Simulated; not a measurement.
# Ca2VO4: the cost of one run

Computed with an electronic-structure code (DFT PBE+U (U_eff = 3.2 eV on V 3d), scalar-relativistic, plane waves, PAW, unless a step's input says otherwise).

4 further runs of the same task are left out: 4 that didn't finish. Runs told in other sessions of the task aren't counted.

**1. The system as given**

The structure is tetragonal, space group I4/mmm (No. 139). The conventional cell has a = 3.694 Å, b = 3.694 Å, c = 12.325 Å, α = 90.00°, β = 90.00°, γ = 90.00°. Ca (site symmetry 4mm) is surrounded by 9 O at 2.35 to 2.62 Å. V (site symmetry 4/mmm) has 6 O at 1.85 to 1.99 Å in its first shell of neighbours. O (site symmetry mmm) is surrounded by 2 V at 1.85 Å and 4 Ca at 2.59 Å. O (site symmetry 4mm) is surrounded by 1 V at 1.99 Å and 5 Ca at 2.35 to 2.62 Å.

Coordinates:

```cif
data_structure
_symmetry_space_group_name_H-M 'I4/mmm'
_symmetry_Int_Tables_number 139
_cell_length_a 3.6945
_cell_length_b 3.6945
_cell_length_c 12.3247
_cell_angle_alpha 90.000
_cell_angle_beta 90.000
_cell_angle_gamma 90.000
_cell_volume 168.22
loop_
_atom_site_label
_atom_site_type_symbol
_atom_site_symmetry_multiplicity
_atom_site_Wyckoff_symbol
_atom_site_fract_x
_atom_site_fract_y
_atom_site_fract_z
_atom_site_occupancy
Ca1 Ca 4 e 0.00000 0.00000 0.35219 1
V1 V 2 a 0.00000 0.00000 0.00000 1
O1 O 4 c 0.00000 0.50000 0.00000 1
O2 O 4 e 0.00000 0.00000 0.16182 1
```

Starting moments: V 1.18; O -0.11 μB.

**2. At the starting volume (PBE+U, 8×8×8 mesh)**

File input.yaml:

```yaml
crystal:
  lattice:
    - [-1.8472346285, 1.8472346285, 6.1623554683]
    - [1.8472346285, -1.8472346285, 6.1623554683]
    - [1.8472346285, 1.8472346285, -6.1623554683]
  atoms:
    - { symbol: Ca, position: [0.3521938963, 0.3521938963, 0.0] }
    - { symbol: Ca, position: [0.6478061037, 0.6478061037, 0.0] }
    - { symbol: V, position: [0.0, 0.0, 0.0], spin: 1.18 }
    - { symbol: O, position: [0.5, 0.0, 0.5], spin: -0.11 }
    - { symbol: O, position: [0.0, 0.5, 0.5], spin: -0.11 }
    - { symbol: O, position: [0.1618204738, 0.1618204738, 0.0] }
    - { symbol: O, position: [0.8381795262, 0.8381795262, 0.0] }
basis:
  ecutwfc: 420
kpoints:
  mp_grid: { grid: [8, 8, 8] }
hamiltonian:
  xc: pbe
  hubbard: { sites: [{ species: V, l: d, u_eff: 3.25 }] }
scf:
  occupations: { method: gaussian, width: 0.1 }
  lower_state_search: "off"
output:
  forces: true
  stress: true
  eigenvalues: true
  populations: true
magnetization:
  spin_polarized: true
```

The run is started by

```bash
$ dft run input.yaml --threads 8 --pin off --max-ram 14336MiB --backend cpu --events-out ev --progress --plain --runs-dir out
```

What time and memory should one allow on 8 threads of Arm Neoverse V1, shared host?

About 5.4 s, with a peak of 0.77 GiB.
